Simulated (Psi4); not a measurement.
# SnH3O2 (SMILES [OH][SnH][OH]) at UM06-2X/def2-SVPD (core potential), part 2 of 2

Psi4 1.11.

**3. The singlet anion, same level**

job.in reads:

```
memory 2200 MB

molecule {
  -1 1
  O     -1.248300    -0.684700    -0.233400
  Sn     0.417000     0.302500    -0.639600
  O      1.413900    -0.038300     1.016700
  H     -1.852000    -0.783400    -0.973600
  H      0.128600     2.026100    -0.624300
  H      1.182700    -0.886000     1.408100
  symmetry c1
}

set basis def2-SVPD
set puream true
set e_convergence 1e-09
set d_convergence 1e-08
set scf_type pk
set dft_radial_points 99
set dft_spherical_points 590

E, wfn = gradient("m06-2x", return_wfn=True)
oeprop(wfn, "MULLIKEN_CHARGES", "LOWDIN_CHARGES", "QUADRUPOLE", title="M06-2X")
```

On the command line:

```sh
$ psi4 job.in job.out -n 1
```

job.out:

```text
Psi4 1.11 release

gradient() will perform analytic gradient computation.

   => Loading Basis Set <=

    Name: DEF2-SVPD
    Role: ORBITAL
    Keyword: BASIS

    !!!  WARNING: ECP capability is in beta. Please check occupations closely.  !!!

         ---------------------------------------------------------
                                   SCF
                              RKS Reference
                        1 Threads,   2098 MiB Core
         ---------------------------------------------------------

  ==> Geometry <==

    Molecular point group: c1
    Full point group: C1

    Geometry (in Angstrom), charge = -1, multiplicity = 1:

       Center              X                  Y                   Z               Mass
    ------------   -----------------  -----------------  -----------------  -----------------
         O           -1.584632019322    -0.846501646361     0.182000100403    15.994914619570
         SN           0.080667980678     0.140698353639    -0.224199899597   119.902201630000
         O            1.077567980678    -0.200101646361     1.432100100403    15.994914619570
         H           -2.188332019322    -0.945201646361    -0.558199899597     1.007825032230
         H           -0.207732019322     1.864298353639    -0.208899899597     1.007825032230
         H            0.846367980678    -1.047801646361     1.823500100403     1.007825032230

  Running in c1 symmetry.

  Rotational constants: A =      0.34900  B =      0.20477  C =      0.13411 [cm^-1]
  Rotational constants: A =  10462.70940  B =   6138.82233  C =   4020.52490 [MHz]
  Nuclear repulsion =  136.297544318308439

  Charge       = -1
  Multiplicity = 1
  Electrons    = 42
  Nalpha       = 21
  Nbeta        = 21

  ==> Algorithm <==

  SCF Algorithm Type is PK.
  DIIS enabled.
  MOM disabled.
  Fractional occupation disabled.
  Guess Type is SAD.
  Energy threshold   = 1.00e-09
  Density threshold  = 1.00e-08
  Integral threshold = 1.00e-12

  ==> Primary Basis <==

  Basis Set: DEF2-SVPD
    Blend: DEF2-SVPD
    Number of shells: 42
    Number of basis functions: 102
    Number of Cartesian functions: 109
    Spherical Harmonics?: true
    Max angular momentum: 2

  Core potential: DEF2-SVPD
    Number of shells: 4
    Number of ECP primitives: 18
    Number of ECP core electrons: 28
    Max angular momentum: 3

  ==> DFT Potential <==

   => LibXC <=

    Version 7.1.2

   => Composite Functional: M06-2X <=

    Deriv               =              1
    GGA                 =           TRUE
    Meta                =           TRUE

    Exchange Hybrid     =           TRUE
    MP2 Hybrid          =          FALSE

   => Exchange Functionals <=

    1.0000   XC_HYB_MGGA_X_M06_2X

   => Exact (HF) Exchange <=

    0.5400               HF

   => Correlation Functionals <=

    1.0000   XC_MGGA_C_M06_2X

   => LibXC Density Thresholds  <==

    XC_MGGA_C_M06_2X:  1.00E-12
    XC_HYB_MGGA_X_M06_2X:  1.00E-15

   => Molecular Quadrature <=

    Radial Scheme          =       TREUTLER
    Pruning Scheme         =           NONE
    Nuclear Scheme         =       TREUTLER

    Blocking Scheme        =         OCTREE
    BS radius alpha        =              1
    Pruning alpha          =              1
    Radial Points          =             99
    Spherical Points       =            590
    Total Points           =         337526
    Total Blocks           =           2463
    Max Points             =            256
    Max Functions          =            101
    Weights Tolerance      =       1.00E-15

  ==> Integral Setup <==

  Using in-core PK algorithm.
   Calculation information:
      Number of atoms:                   6
      Number of AO shells:              42
      Number of primitives:             73
      Number of atomic orbitals:       109
      Number of basis functions:       102

      Integral cutoff                 1.00e-12
      Number of threads:                 1

  Performing in-core PK
  Using 27599262 doubles for integral storage.
  We computed 399401 shell quartets total.
  Whereas there are 408156 unique shell quartets.

  ==> DiskJK: Disk-Based J/K Matrices <==

    J tasked:                  Yes
    K tasked:                  Yes
    wK tasked:                  No
    Memory [MiB]:              825
    Schwarz Cutoff:          1E-12

  Cached 33.3% of DFT collocation blocks in 0.705 [GiB].

  Minimum eigenvalue in the overlap matrix is 6.6374407713E-04.
  Reciprocal condition number of the overlap matrix is 9.7095834492E-05.
    Using symmetric orthogonalization.

  ==> Pre-Iterations <==

  SCF Guess: Superposition of Atomic Densities via on-the-fly atomic UHF (no occupation information).

   -------------------------
    Irrep   Nso     Nmo
   -------------------------
     A        102     102
   -------------------------
    Total     102     102
   -------------------------

  ==> Iterations <==

                        Total Energy        Delta E     RMS |[F,P]|

   @RKS iter SAD:  -364.60277710015964   -3.64603e+02   0.00000e+00
   @RKS iter   1:  -365.82900178602523   -1.22622e+00   1.04039e-02 ADIIS/DIIS
   @RKS iter   2:  -365.03683431707515    7.92167e-01   1.69014e-02 ADIIS/DIIS
   @RKS iter   3:  -366.35655234327970   -1.31972e+00   1.21413e-03 ADIIS/DIIS
   @RKS iter   4:  -366.36300279402479   -6.45045e-03   4.80390e-04 ADIIS/DIIS
   @RKS iter   5:  -366.36415261652718   -1.14982e-03   9.38552e-05 DIIS
   @RKS iter   6:  -366.36420770921188   -5.50927e-05   6.74976e-05 DIIS
   @RKS iter   7:  -366.36423054948523   -2.28403e-05   1.33617e-05 DIIS
   @RKS iter   8:  -366.36423246436857   -1.91488e-06   3.53065e-06 DIIS
   @RKS iter   9:  -366.36423266954358   -2.05175e-07   7.12798e-07 DIIS
   @RKS iter  10:  -366.36423268666118   -1.71176e-08   1.95207e-07 DIIS
   @RKS iter  11:  -366.36423268756903   -9.07846e-10   4.29192e-08 DIIS
   @RKS iter  12:  -366.36423268761229   -4.32578e-11   1.06142e-08 DIIS
   @RKS iter  13:  -366.36423268761439   -2.10321e-12   2.72506e-09 DIIS
  Energy and wave function converged.

  ==> Post-Iterations <==

   Electrons on quadrature grid:
      Ntotal   =   42.0000006899 ; deviation = 6.899e-07

    Orbital Energies [Eh]
    ---------------------

    Doubly Occupied:

       1A    -19.423585     2A    -19.423287     3A     -5.100085
       4A     -3.416655     5A     -3.414765     6A     -3.410597
       7A     -0.955545     8A     -0.939941     9A     -0.925406
      10A     -0.923623    11A     -0.922251    12A     -0.862554
      13A     -0.839313    14A     -0.390827    15A     -0.346013
      16A     -0.268539    17A     -0.220197    18A     -0.208317
      19A     -0.192622    20A     -0.178689    21A     -0.018829

    Virtual:

      22A      0.168692    23A      0.185970    24A      0.199336
      25A      0.228314    26A      0.233448    27A      0.255112
      28A      0.270416    29A      0.278085    30A      0.285043
      31A      0.298354    32A      0.311077    33A      0.329742
      34A      0.342643    35A      0.353882    36A      0.365709
      37A      0.373603    38A      0.391912    39A      0.409754
      40A      0.448526    41A      0.464237    42A      0.470791
      43A      0.491003    44A      0.500060    45A      0.519198
      46A      0.531845    47A      0.540631    48A      0.566527
      49A      0.591834    50A      0.598970    51A      0.617453
      52A      0.629414    53A      0.657568    54A      0.689684
      55A      0.693408    56A      0.752688    57A      0.772476
      58A      0.793562    59A      0.795310    60A      0.826175
      61A      0.866479    62A      0.882546    63A      0.913823
      64A      0.919901    65A      0.937569    66A      0.984627
      67A      0.996586    68A      1.026730    69A      1.133565
      70A      1.254468    71A      1.319746    72A      1.451781
      73A      1.476825    74A      1.579766    75A      1.653881
      76A      1.830641    77A      1.846392    78A      1.894876
      79A      1.940322    80A      1.952533    81A      1.975292
      82A      1.999366    83A      2.043015    84A      2.138507
      85A      2.176325    86A      2.233473    87A      2.551405
      88A      2.558360    89A      3.120726    90A      3.128497
      91A      3.143346    92A      3.173960    93A      3.292359
      94A      3.300100    95A      3.303022    96A      3.309242
      97A      4.103905    98A      4.116456    99A     15.327395
     100A     16.229879   101A     16.311421   102A     52.559202

    Final Occupation by Irrep:
              A
    DOCC [    21 ]
    NA   [    21 ]
    NB   [    21 ]

  @RKS Final Energy:  -366.36423268761439

   => Energetics <=

    Nuclear Repulsion Energy =            136.2975443183084394
    One-Electron Energy =                -866.0416394741675958
    Two-Electron Energy =                 381.0584549534400480
    DFT Exchange-Correlation Energy =     -17.6785924851951961
    Empirical Dispersion Energy =           0.0000000000000000
    VV10 Nonlocal Energy =                  0.0000000000000000
    Total Energy =                       -366.3642326876143898

Computation Completed

Properties will be evaluated at   0.000000,   0.000000,   0.000000 [a0]

Properties computed using the SCF density matrix

 Multipole Moments:

 ------------------------------------------------------------------------------------
     Multipole            Electronic (a.u.)      Nuclear  (a.u.)        Total (a.u.)
 ------------------------------------------------------------------------------------

 L = 1.  Multiply by 2.5417464519 to convert [e a0] to [Debye]
 Dipole X            :          6.8346100           -7.2405098           -0.4058998
 Dipole Y            :          9.9952632          -10.2161760           -0.2209128
 Dipole Z            :        -17.2581556           17.0770848           -0.1810708
 Magnitude           :                                                    0.4963303

 ------------------------------------------------------------------------------------

	total time  =         38 seconds =       0.63 minutes

         ------------------------------------------------------------
                                   SCF GRAD
         ------------------------------------------------------------

  ==> Geometry <==

    Molecular point group: c1
    Full point group: C1

    Geometry (in Angstrom), charge = -1, multiplicity = 1:

       Center              X                  Y                   Z               Mass
    ------------   -----------------  -----------------  -----------------  -----------------
         O           -1.584632019322    -0.846501646361     0.182000100403    15.994914619570
         SN           0.080667980678     0.140698353639    -0.224199899597   119.902201630000
         O            1.077567980678    -0.200101646361     1.432100100403    15.994914619570
         H           -2.188332019322    -0.945201646361    -0.558199899597     1.007825032230
         H           -0.207732019322     1.864298353639    -0.208899899597     1.007825032230
         H            0.846367980678    -1.047801646361     1.823500100403     1.007825032230

  Nuclear repulsion =  136.297544318308439

  ==> Basis Set <==

  Basis Set: DEF2-SVPD
    Blend: DEF2-SVPD
    Number of shells: 42
    Number of basis functions: 102
    Number of Cartesian functions: 109
    Spherical Harmonics?: true
    Max angular momentum: 2

  Core potential: DEF2-SVPD
    Number of shells: 4
    Number of ECP primitives: 18
    Number of ECP core electrons: 28
    Max angular momentum: 3

  ==> DirectJKGrad: Integral-Direct SCF Gradients <==

    Gradient:                    1
    J tasked:                  Yes
    K tasked:                  Yes
    wK tasked:                  No
    Integrals threads:           1
    Schwarz Cutoff:          1E-12

  ==> DFT Potential <==

   => LibXC <=

    Version 7.1.2

   => Composite Functional: M06-2X <=

    Deriv               =              1
    GGA                 =           TRUE
    Meta                =           TRUE

    Exchange Hybrid     =           TRUE
    MP2 Hybrid          =          FALSE

   => Exchange Functionals <=

    1.0000   XC_HYB_MGGA_X_M06_2X

   => Exact (HF) Exchange <=

    0.5400               HF

   => Correlation Functionals <=

    1.0000   XC_MGGA_C_M06_2X

   => LibXC Density Thresholds  <==

    XC_MGGA_C_M06_2X:  1.00E-12
    XC_HYB_MGGA_X_M06_2X:  1.00E-15

   => Molecular Quadrature <=

    Radial Scheme          =       TREUTLER
    Pruning Scheme         =           NONE
    Nuclear Scheme         =       TREUTLER

    Blocking Scheme        =         OCTREE
    BS radius alpha        =              1
    Pruning alpha          =              1
    Radial Points          =             99
    Spherical Points       =            590
    Total Points           =         337526
    Total Blocks           =           2463
    Max Points             =            256
    Max Functions          =            101
    Weights Tolerance      =       1.00E-15

  -Total Gradient:
     Atom            X                  Y                   Z
    ------   -----------------  -----------------  -----------------
       1        0.041628684562     0.014070703201    -0.021020830547
       2       -0.035510990577     0.001749570977     0.082043840166
       3       -0.012625630875     0.004771454467    -0.045152475789
       4       -0.003105762080     0.000076684613    -0.000595801002
       5        0.010549890422    -0.019266921872    -0.015274555516
       6       -0.000733640050    -0.001334401973    -0.000171448303

	total time  =         10 seconds =       0.17 minutes

Properties will be evaluated at   0.000000,   0.000000,   0.000000 [a0]

Properties computed using the M06-2X density matrix

 Multipole Moments:

 ------------------------------------------------------------------------------------
     Multipole            Electronic (a.u.)      Nuclear  (a.u.)        Total (a.u.)
 ------------------------------------------------------------------------------------

 L = 1.  Multiply by 2.5417464519 to convert [e a0] to [Debye]
 Dipole X            :          6.8346100           -7.2405098           -0.4058998
 Dipole Y            :          9.9952632          -10.2161760           -0.2209128
 Dipole Z            :        -17.2581556           17.0770848           -0.1810708
 Magnitude           :                                                    0.4963303

 L = 2.  Multiply by 1.3450342976 to convert [e a0^2] to [Debye ang]
 Quadrupole XX       :       -161.1738627          125.2341746          -35.9396881
 Quadrupole XY       :        -36.6909092           35.8898280           -0.8010811
 Quadrupole XZ       :        -42.9180664           44.4549135            1.5368471
 Quadrupole YY       :        -77.4923670           42.6930122          -34.7993548
 Quadrupole YZ       :         20.3019702          -21.3961017           -1.0941315
 Quadrupole ZZ       :       -112.9365939           76.6296942          -36.3068997
 Traceless XX        :        -43.9729215           43.7152143           -0.2577072
 Traceless YY        :         39.7085742          -38.8259481            0.8826261
 Traceless ZZ        :          4.2643473           -4.8892661           -0.6249189

 ------------------------------------------------------------------------------------
  Mulliken Charges: (a.u.)
   Center  Symbol    Alpha    Beta     Spin     Total
       1     O     4.39197  4.39197  0.00000 -0.78393
       2    SN    10.77610 10.77610  0.00000  0.44779
       3     O     4.41793  4.41793  0.00000 -0.83586
       4     H     0.43913  0.43913  0.00000  0.12174
       5     H     0.55371  0.55371  0.00000 -0.10741
       6     H     0.42116  0.42116  0.00000  0.15767

   Total alpha = 21.00000, Total beta = 21.00000, Total charge = -1.00000

  Lowdin Charges: (a.u.)
   Center  Symbol    Alpha    Beta     Spin     Total
       1     O     4.28520  4.28520  0.00000 -0.57040
       2    SN    10.61192 10.61192  0.00000  0.77616
       3     O     4.28338  4.28338  0.00000 -0.56677
       4     H     0.59339  0.59339  0.00000 -0.18678
       5     H     0.63995  0.63995  0.00000 -0.27989
       6     H     0.58616  0.58616  0.00000 -0.17231

  Total alpha = 21.00000, Total beta = 21.00000, Total charge = -1.00000

    Psi4 run time: 0:00:47.70
```

It took 49 s on 1 thread of AMD EPYC 7R43 (Zen 3), shared host; peak memory 1.1 GiB.

**4. Results**

What follows sums up all 2 parts.

Level: UM06-2X/def2-SVPD (core potential).

| quantity | value |
| --- | --- |
| doublet SnH3O2: total energy | -366.31186 Eh |
| doublet SnH3O2: dipole moment | 2.75 D |
| doublet SnH3O2: HOMO energy (highest over α and β) | -7.64 eV |
| doublet SnH3O2: LUMO energy (lowest over α and β) | -3.06 eV |
| doublet SnH3O2: ⟨S²⟩ | 0.757 |
| doublet SnH3O2: largest force on an atom | 0.911 eV/Å |
| singlet anion: total energy | -366.36423 Eh |
| singlet anion: HOMO energy | -0.51 eV |
| singlet anion: LUMO energy | 4.59 eV |
| singlet anion: HOMO–LUMO gap (to an unbound level, set by the basis) | 5.10 eV |
| singlet anion: largest force on an atom | 4.598 eV/Å |
| vertical electron affinity (to the singlet anion) | 1.425 eV |

What this shows: At fixed nuclei the extra electron is bound by 1.43 eV (137 kJ/mol). The largest force (doublet SnH3O2) is 0.91 eV/Å: the shape isn't a stationary point for this species at this level.
